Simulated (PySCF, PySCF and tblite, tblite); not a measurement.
# C₆H₁₂O: conformers and averaged spectra, part 3 of 4

PySCF and tblite. Atoms count from 0. The steps go on from the part before.

## 16. Couplings, conformer 1: B3LYP/pcSseg-1+pcJ-1

Job settings and geometry (Å):

```
{"job": {"xc": "B3LYP", "basis": {"default": "pcSseg-1", "H": "pcJ-1"}, "nuclei": ["H", "F", "P", "Si", "B"], "kind": "j"}, "charge": 0, "multiplicity": 1}
O      2.526285     0.391692    -0.683311
C      1.316989     0.177629     0.000495
C      0.335960     1.330007    -0.190341
C     -0.966762     1.102283     0.569024
C     -1.606240    -0.229986     0.190510
C     -0.631464    -1.387547     0.382961
C      0.670141    -1.151516    -0.375883
H      2.321777     0.435879    -1.623955
H      1.594168     0.134907     1.069652
H      0.118491     1.421727    -1.272321
H      0.820936     2.271001     0.114398
H     -1.666083     1.933850     0.385713
H     -0.758202     1.109005     1.654300
H     -1.920223    -0.193035    -0.868804
H     -2.522582    -0.397375     0.779485
H     -0.407002    -1.497176     1.459507
H     -1.090883    -2.337938     0.066935
H      0.463505    -1.138351    -1.463817
H      1.391386    -1.965806    -0.202010
```

Standard output:

```text
coarse grid: 15048 points
cycle   1  E = -310.8976009586  dE =  7.074e-01  |g| = 7.494e-01  |ddm| = 3.254e+00
cycle   2  E = -310.7977436655  dE =  9.986e-02  |g| = 1.052e+00  |ddm| = 1.597e+00
cycle   3  E = -311.0131735409  dE = -2.154e-01  |g| = 8.228e-02  |ddm| = 1.025e+00
cycle   4  E = -311.0140729169  dE = -8.994e-04  |g| = 4.479e-02  |ddm| = 9.012e-02
cycle   5  E = -311.0145138418  dE = -4.409e-04  |g| = 9.047e-03  |ddm| = 4.588e-02
cycle   6  E = -311.0145313228  dE = -1.748e-05  |g| = 1.596e-03  |ddm| = 1.025e-02
cycle   7  E = -311.0145318462  dE = -5.233e-07  |g| = 4.761e-04  |ddm| = 1.499e-03
final grid: 142920 points
cycle   8  E = -311.0839544047  dE = -6.042e-05  |g| = 6.541e-03  |ddm| = 3.013e-02
cycle   9  E = -311.0839445041  dE =  9.901e-06  |g| = 9.193e-03  |ddm| = 1.288e-02
cycle  10  E = -311.0839649421  dE = -2.044e-05  |g| = 8.568e-04  |ddm| = 8.051e-03
cycle  11  E = -311.0839650583  dE = -1.162e-07  |g| = 3.488e-04  |ddm| = 1.000e-03
cycle  12  E = -311.0839650786  dE = -2.028e-08  |g| = 6.451e-05  |ddm| = 2.996e-04
cycle  13  E = -311.0839650794  dE = -8.062e-10  |g| = 6.995e-06  |ddm| = 6.590e-05
converged SCF energy = -311.0839650794

Indirect spin-spin couplings (Hz)
  i      j    bonds     total        FC       PSO       DSO        SD
  7 H    8 H    3     16.764    17.291     3.827    -4.354         -
  7 H   10 H    4     -0.388    -0.201     0.473    -0.660         -
  7 H   11 H    5     -0.242    -0.096     0.835    -0.982         -
  7 H   12 H    5     -0.192     0.045     1.206    -1.443         -
  7 H   14 H    6     -0.222    -0.038     0.997    -1.182         -
  7 H   15 H    5     -0.191     0.046     1.207    -1.444         -
  7 H   16 H    5     -0.243    -0.096     0.836    -0.983         -
  7 H   18 H    4     -0.389    -0.200     0.480    -0.668         -
  8 H    9 H    3     11.408    11.820     2.155    -2.567         -
  8 H   10 H    3      4.571     4.568    -0.070     0.074         -
  8 H   11 H    4     -0.700    -0.503     1.175    -1.372         -
  8 H   13 H    5     -0.217     0.022     1.164    -1.403         -
  8 H   16 H    4     -0.699    -0.503     1.174    -1.371         -
  8 H   17 H    3     11.410    11.822     2.155    -2.567         -
  8 H   18 H    3      4.576     4.572    -0.071     0.075         -
  9 H   10 H    2    -13.782   -13.849     1.696    -1.630         -
  9 H   11 H    3      4.301     4.348     0.052    -0.099         -
  9 H   12 H    3     14.241    14.614     2.176    -2.550         -
  9 H   14 H    4     -0.485    -0.269     1.213    -1.429         -
  9 H   15 H    5     -0.262    -0.013     1.201    -1.449         -
  9 H   18 H    4     -0.553    -0.326     1.263    -1.490         -
 10 H   11 H    3      3.565     3.649     0.216    -0.301         -
 10 H   12 H    3      3.911     3.949     0.063    -0.101         -
 10 H   13 H    4     -0.582    -0.366     1.218    -1.434         -
 10 H   14 H    4      1.309     1.519     1.443    -1.653         -
 10 H   17 H    4     -0.553    -0.326     1.263    -1.490         -
 10 H   18 H    4      1.998     2.259     1.528    -1.788         -
 11 H   12 H    2    -15.197   -15.193     1.846    -1.850         -
 11 H   13 H    3      4.156     4.215     0.098    -0.158         -
 11 H   14 H    3      3.111     3.212     0.257    -0.358         -
 11 H   15 H    4     -0.531    -0.302     1.239    -1.467         -
 11 H   16 H    4      1.993     2.207     1.466    -1.680         -
 12 H   13 H    3     14.221    14.611     2.228    -2.617         -
 12 H   14 H    3      4.153     4.209     0.098    -0.153         -
 12 H   15 H    4     -0.151    -0.322    -1.219     1.390         -
 12 H   16 H    4     -0.532    -0.303     1.239    -1.467         -
 12 H   17 H    5     -0.262    -0.014     1.201    -1.449         -
 13 H   14 H    2    -14.885   -14.876     1.864    -1.873         -
 13 H   15 H    3     14.223    14.613     2.228    -2.617         -
 13 H   16 H    3      4.151     4.210     0.100    -0.159         -
 13 H   18 H    4     -0.582    -0.367     1.219    -1.434         -
 14 H   15 H    3      4.149     4.205     0.098    -0.154         -
 14 H   16 H    3      3.114     3.215     0.257    -0.358         -
 14 H   17 H    4     -0.485    -0.269     1.213    -1.429         -
 14 H   18 H    4      1.309     1.519     1.442    -1.652         -
 15 H   16 H    2    -15.201   -15.197     1.845    -1.850         -
 15 H   17 H    3     14.243    14.616     2.176    -2.550         -
 15 H   18 H    3      3.912     3.949     0.063    -0.101         -
 16 H   17 H    3      4.296     4.344     0.053    -0.101         -
 16 H   18 H    3      3.565     3.650     0.216    -0.301         -
 17 H   18 H    2    -13.783   -13.850     1.696    -1.630         -
```

Wall time 50 s (1 thread of Arm Neoverse V2, shared host); peak memory 1.2 GiB.

In short: HOMO -7.25 eV, LUMO 1.03 eV; dipole 1.72 D.

## 17. Couplings, conformer 2: B3LYP/pcSseg-1+pcJ-1

Job settings and geometry (Å):

```
{"job": {"xc": "B3LYP", "basis": {"default": "pcSseg-1", "H": "pcJ-1"}, "nuclei": ["H", "F", "P", "Si", "B"], "kind": "j"}, "charge": 0, "multiplicity": 1}
O     -2.440424     0.686327     0.579316
C     -1.239451     0.359886    -0.075862
C     -0.092872     0.795938     0.820547
C      1.261427     0.433452     0.222137
C      1.351732    -1.056186    -0.094527
C      0.203743    -1.500286    -0.995488
C     -1.145860    -1.129900    -0.389964
H     -3.170845     0.396091     0.023044
H     -1.153728     0.919235    -1.034069
H     -0.224448     0.297293     1.797054
H     -0.173520     1.878485     1.006341
H      2.069892     0.731839     0.908399
H      1.418032     1.011396    -0.706930
H      1.313313    -1.629670     0.849237
H      2.320768    -1.292172    -0.563249
H      0.307762    -1.013237    -1.982216
H      0.252879    -2.585060    -1.181658
H     -1.304645    -1.680996     0.553901
H     -1.967837    -1.419631    -1.068727
```

Standard output:

```text
coarse grid: 15048 points
cycle   1  E = -310.8957281975  dE =  7.151e-01  |g| = 7.558e-01  |ddm| = 3.254e+00
cycle   2  E = -310.7825824129  dE =  1.131e-01  |g| = 1.085e+00  |ddm| = 1.761e+00
cycle   3  E = -311.0132921207  dE = -2.307e-01  |g| = 7.905e-02  |ddm| = 1.161e+00
cycle   4  E = -311.0140948547  dE = -8.027e-04  |g| = 4.499e-02  |ddm| = 9.209e-02
cycle   5  E = -311.0145410847  dE = -4.462e-04  |g| = 8.882e-03  |ddm| = 4.718e-02
cycle   6  E = -311.0145579185  dE = -1.683e-05  |g| = 1.564e-03  |ddm| = 1.025e-02
cycle   7  E = -311.0145584161  dE = -4.976e-07  |g| = 5.058e-04  |ddm| = 1.580e-03
final grid: 142920 points
cycle   8  E = -311.0839567412  dE = -5.713e-05  |g| = 6.411e-03  |ddm| = 2.929e-02
cycle   9  E = -311.0839476423  dE =  9.099e-06  |g| = 8.858e-03  |ddm| = 1.252e-02
cycle  10  E = -311.0839669775  dE = -1.934e-05  |g| = 7.729e-04  |ddm| = 7.900e-03
cycle  11  E = -311.0839670720  dE = -9.446e-08  |g| = 3.400e-04  |ddm| = 1.015e-03
cycle  12  E = -311.0839670907  dE = -1.869e-08  |g| = 7.030e-05  |ddm| = 3.051e-04
cycle  13  E = -311.0839670916  dE = -9.297e-10  |g| = 6.809e-06  |ddm| = 6.948e-05
converged SCF energy = -311.0839670916

Indirect spin-spin couplings (Hz)
  i      j    bonds     total        FC       PSO       DSO        SD
  7 H    8 H    3      1.141     1.303     0.512    -0.675         -
  7 H    9 H    4     -0.533    -0.166     2.083    -2.450         -
  7 H   10 H    4     -0.594    -0.224     2.113    -2.482         -
  7 H   11 H    5      0.442     0.689     1.453    -1.700         -
  7 H   12 H    5     -0.363    -0.153     1.097    -1.308         -
  7 H   13 H    6     -0.184     0.014     0.964    -1.161         -
  7 H   14 H    6     -0.166     0.044     1.139    -1.350         -
  7 H   17 H    4     -0.317    -0.179     0.190    -0.328         -
  8 H    9 H    3     11.272    11.675     2.176    -2.578         -
  8 H   10 H    3      4.829     4.836    -0.094     0.088         -
  8 H   11 H    4     -0.652    -0.454     1.174    -1.372         -
  8 H   13 H    5     -0.213     0.024     1.162    -1.400         -
  8 H   16 H    4     -0.768    -0.573     1.175    -1.370         -
  8 H   17 H    3     11.084    11.485     2.158    -2.559         -
  8 H   18 H    3      4.832     4.843    -0.065     0.054         -
  9 H   10 H    2    -14.465   -14.520     1.686    -1.631         -
  9 H   11 H    3      4.372     4.424     0.083    -0.134         -
  9 H   12 H    3     14.854    15.225     2.189    -2.559         -
  9 H   14 H    4     -0.512    -0.295     1.219    -1.435         -
  9 H   15 H    5     -0.271    -0.021     1.206    -1.456         -
  9 H   18 H    4     -0.578    -0.344     1.259    -1.493         -
 10 H   11 H    3      3.625     3.706     0.212    -0.293         -
 10 H   12 H    3      3.932     3.969     0.061    -0.098         -
 10 H   13 H    4     -0.586    -0.372     1.221    -1.435         -
 10 H   14 H    4      1.277     1.485     1.443    -1.652         -
 10 H   16 H    5      0.160     0.417     1.454    -1.710         -
 10 H   17 H    4     -0.571    -0.344     1.275    -1.502         -
 10 H   18 H    4      2.119     2.384     1.526    -1.792         -
 11 H   12 H    2    -15.173   -15.170     1.842    -1.844         -
 11 H   13 H    3      4.182     4.239     0.094    -0.151         -
 11 H   14 H    3      3.102     3.204     0.258    -0.360         -
 11 H   15 H    4     -0.540    -0.312     1.241    -1.470         -
 11 H   16 H    4      1.847     2.062     1.467    -1.682         -
 12 H   13 H    3     14.238    14.627     2.227    -2.617         -
 12 H   14 H    3      4.168     4.223     0.092    -0.147         -
 12 H   16 H    4     -0.538    -0.310     1.241    -1.469         -
 12 H   17 H    5     -0.270    -0.021     1.210    -1.459         -
 13 H   14 H    2    -14.788   -14.776     1.872    -1.884         -
 13 H   15 H    3     14.238    14.628     2.228    -2.618         -
 13 H   16 H    3      4.149     4.209     0.098    -0.158         -
 13 H   18 H    4     -0.575    -0.359     1.208    -1.425         -
 14 H   15 H    3      4.171     4.227     0.094    -0.150         -
 14 H   16 H    3      3.112     3.215     0.261    -0.363         -
 14 H   17 H    4     -0.510    -0.293     1.221    -1.438         -
 14 H   18 H    4      1.122     1.332     1.436    -1.646         -
 15 H   16 H    2    -15.108   -15.107     1.850    -1.852         -
 15 H   17 H    3     14.801    15.175     2.187    -2.560         -
 15 H   18 H    3      3.925     3.959     0.038    -0.073         -
 16 H   17 H    3      4.309     4.365     0.087    -0.143         -
 16 H   18 H    3      3.573     3.650     0.174    -0.251         -
 17 H   18 H    2    -13.582   -13.647     1.699    -1.634         -
```

It took 49 s on 1 thread of Arm Neoverse V2, shared host; peak memory 1.2 GiB.

This run: HOMO -7.32 eV, LUMO 1.00 eV; dipole 1.59 D.

## 18. Couplings, conformer 3: B3LYP/pcSseg-1+pcJ-1

Job settings and geometry (Å):

```
{"job": {"xc": "B3LYP", "basis": {"default": "pcSseg-1", "H": "pcJ-1"}, "nuclei": ["H", "F", "P", "Si", "B"], "kind": "j"}, "charge": 0, "multiplicity": 1}
O      1.922020     0.091208    -0.941928
C      1.363877     0.345257     0.328883
C      0.294048     1.436757     0.266334
C     -0.962872     0.958087    -0.455861
C     -1.517247    -0.316756     0.173458
C     -0.455832    -1.411038     0.237257
C      0.799403    -0.928794     0.959783
H      1.218788    -0.223835    -1.518761
H      2.206908     0.704953     0.940711
H      0.718125     2.324014    -0.229733
H      0.031254     1.736484     1.296134
H     -0.727181     0.768894    -1.520411
H     -1.725608     1.753110    -0.461680
H     -2.402770    -0.668412    -0.380328
H     -1.860999    -0.090507     1.199058
H     -0.855357    -2.313365     0.727105
H     -0.191951    -1.726485    -0.790120
H      1.579850    -1.705929     0.952431
H      0.555738    -0.724391     2.017245
```

Standard output:

```text
coarse grid: 15048 points
cycle   1  E = -310.8932078564  dE =  7.052e-01  |g| = 7.560e-01  |ddm| = 3.254e+00
cycle   2  E = -310.7763477958  dE =  1.169e-01  |g| = 1.096e+00  |ddm| = 1.678e+00
cycle   3  E = -311.0101720204  dE = -2.338e-01  |g| = 9.712e-02  |ddm| = 1.128e+00
cycle   4  E = -311.0116448017  dE = -1.473e-03  |g| = 4.416e-02  |ddm| = 1.066e-01
cycle   5  E = -311.0120656208  dE = -4.208e-04  |g| = 1.170e-02  |ddm| = 4.807e-02
cycle   6  E = -311.0120947658  dE = -2.914e-05  |g| = 1.897e-03  |ddm| = 1.334e-02
cycle   7  E = -311.0120955424  dE = -7.766e-07  |g| = 5.200e-04  |ddm| = 2.022e-03
final grid: 142920 points
cycle   8  E = -311.0822921843  dE = -6.540e-05  |g| = 6.750e-03  |ddm| = 3.290e-02
cycle   9  E = -311.0822823207  dE =  9.864e-06  |g| = 9.367e-03  |ddm| = 1.314e-02
cycle  10  E = -311.0823033219  dE = -2.100e-05  |g| = 9.051e-04  |ddm| = 8.273e-03
cycle  11  E = -311.0823034559  dE = -1.340e-07  |g| = 3.445e-04  |ddm| = 1.071e-03
cycle  12  E = -311.0823034757  dE = -1.979e-08  |g| = 8.824e-05  |ddm| = 3.202e-04
cycle  13  E = -311.0823034771  dE = -1.458e-09  |g| = 9.144e-06  |ddm| = 8.465e-05
cycle  14  E = -311.0823034771  dE = -1.569e-11  |g| = 3.653e-06  |ddm| = 1.284e-05
converged SCF energy = -311.0823034771

Indirect spin-spin couplings (Hz)
  i      j    bonds     total        FC       PSO       DSO        SD
  7 H    8 H    3     16.765    17.280     3.792    -4.306         -
  7 H    9 H    4     -0.426    -0.230     0.273    -0.469         -
  7 H   10 H    4     -0.966    -0.606     1.585    -1.945         -
  7 H   12 H    5     -0.153    -0.066     0.568    -0.655         -
  7 H   14 H    6     -0.361    -0.192     0.759    -0.928         -
  7 H   15 H    5     -0.156    -0.069     0.572    -0.660         -
  7 H   17 H    4     -0.429    -0.229     0.293    -0.493         -
  7 H   18 H    4     -0.964    -0.603     1.587    -1.947         -
  8 H    9 H    3      3.546     3.581     0.077    -0.112         -
  8 H   10 H    3      3.372     3.346    -0.199     0.225         -
  8 H   11 H    4     -0.915    -0.624     1.366    -1.657         -
  8 H   12 H    4      0.163     0.382     1.438    -1.657         -
  8 H   13 H    5      0.583     0.856     1.455    -1.728         -
  8 H   14 H    5      0.159     0.341     0.787    -0.969         -
  8 H   15 H    4      0.171     0.390     1.438    -1.657         -
  8 H   16 H    4     -0.914    -0.623     1.366    -1.657         -
  8 H   17 H    3      3.560     3.595     0.076    -0.110         -
  8 H   18 H    3      3.351     3.326    -0.197     0.222         -
  9 H   10 H    2    -14.924   -14.949     1.808    -1.782         -
  9 H   11 H    3      4.148     4.167    -0.035     0.015         -
  9 H   12 H    3      3.117     3.194     0.199    -0.276         -
  9 H   13 H    4      1.532     1.744     1.447    -1.659         -
  9 H   14 H    4     -0.565    -0.352     1.226    -1.439         -
  9 H   15 H    5      0.448     0.708     1.474    -1.733         -
  9 H   17 H    4      2.153     2.414     1.531    -1.793         -
 10 H   11 H    3     15.375    15.749     2.168    -2.542         -
 10 H   12 H    3      4.826     4.875     0.083    -0.131         -
 10 H   13 H    4     -0.564    -0.343     1.228    -1.449         -
 10 H   16 H    5     -0.274    -0.011     1.215    -1.478         -
 10 H   18 H    4      0.807     0.614    -1.287     1.479         -
 11 H   12 H    2    -15.845   -15.885     1.709    -1.668         -
 11 H   13 H    3      4.057     4.095     0.045    -0.083         -
 11 H   14 H    3     14.381    14.758     2.181    -2.558         -
 11 H   15 H    4     -0.535    -0.317     1.221    -1.439         -
 11 H   18 H    5     -0.273    -0.010     1.215    -1.478         -
 12 H   13 H    3      3.293     3.391     0.235    -0.333         -
 12 H   14 H    3      4.072     4.128     0.100    -0.156         -
 12 H   15 H    4      1.778     1.993     1.459    -1.674         -
 12 H   16 H    4     -0.534    -0.317     1.222    -1.439         -
 12 H   17 H    5      0.445     0.704     1.474    -1.733         -
 13 H   14 H    2    -14.847   -14.840     1.855    -1.861         -
 13 H   15 H    3      3.302     3.400     0.234    -0.332         -
 13 H   16 H    3      4.046     4.085     0.046    -0.085         -
 13 H   17 H    4      1.537     1.749     1.448    -1.660         -
 13 H   18 H    4     -0.562    -0.341     1.227    -1.449         -
 14 H   15 H    3      4.066     4.122     0.101    -0.157         -
 14 H   16 H    3     14.385    14.762     2.181    -2.559         -
 14 H   17 H    4     -0.562    -0.349     1.226    -1.438         -
 15 H   16 H    2    -15.837   -15.877     1.709    -1.668         -
 15 H   17 H    3      3.136     3.212     0.198    -0.274         -
 15 H   18 H    3      4.802     4.851     0.085    -0.134         -
 16 H   17 H    3      4.123     4.142    -0.033     0.013         -
 16 H   18 H    3     15.362    15.736     2.168    -2.543         -
 17 H   18 H    2    -14.899   -14.925     1.809    -1.783         -
```

It took 52 s on 1 thread of Arm Neoverse V2, shared host; peak memory 1.2 GiB.

In short: HOMO -7.28 eV, LUMO 0.75 eV; dipole 1.81 D.

(Continued in part 4 of 4.)
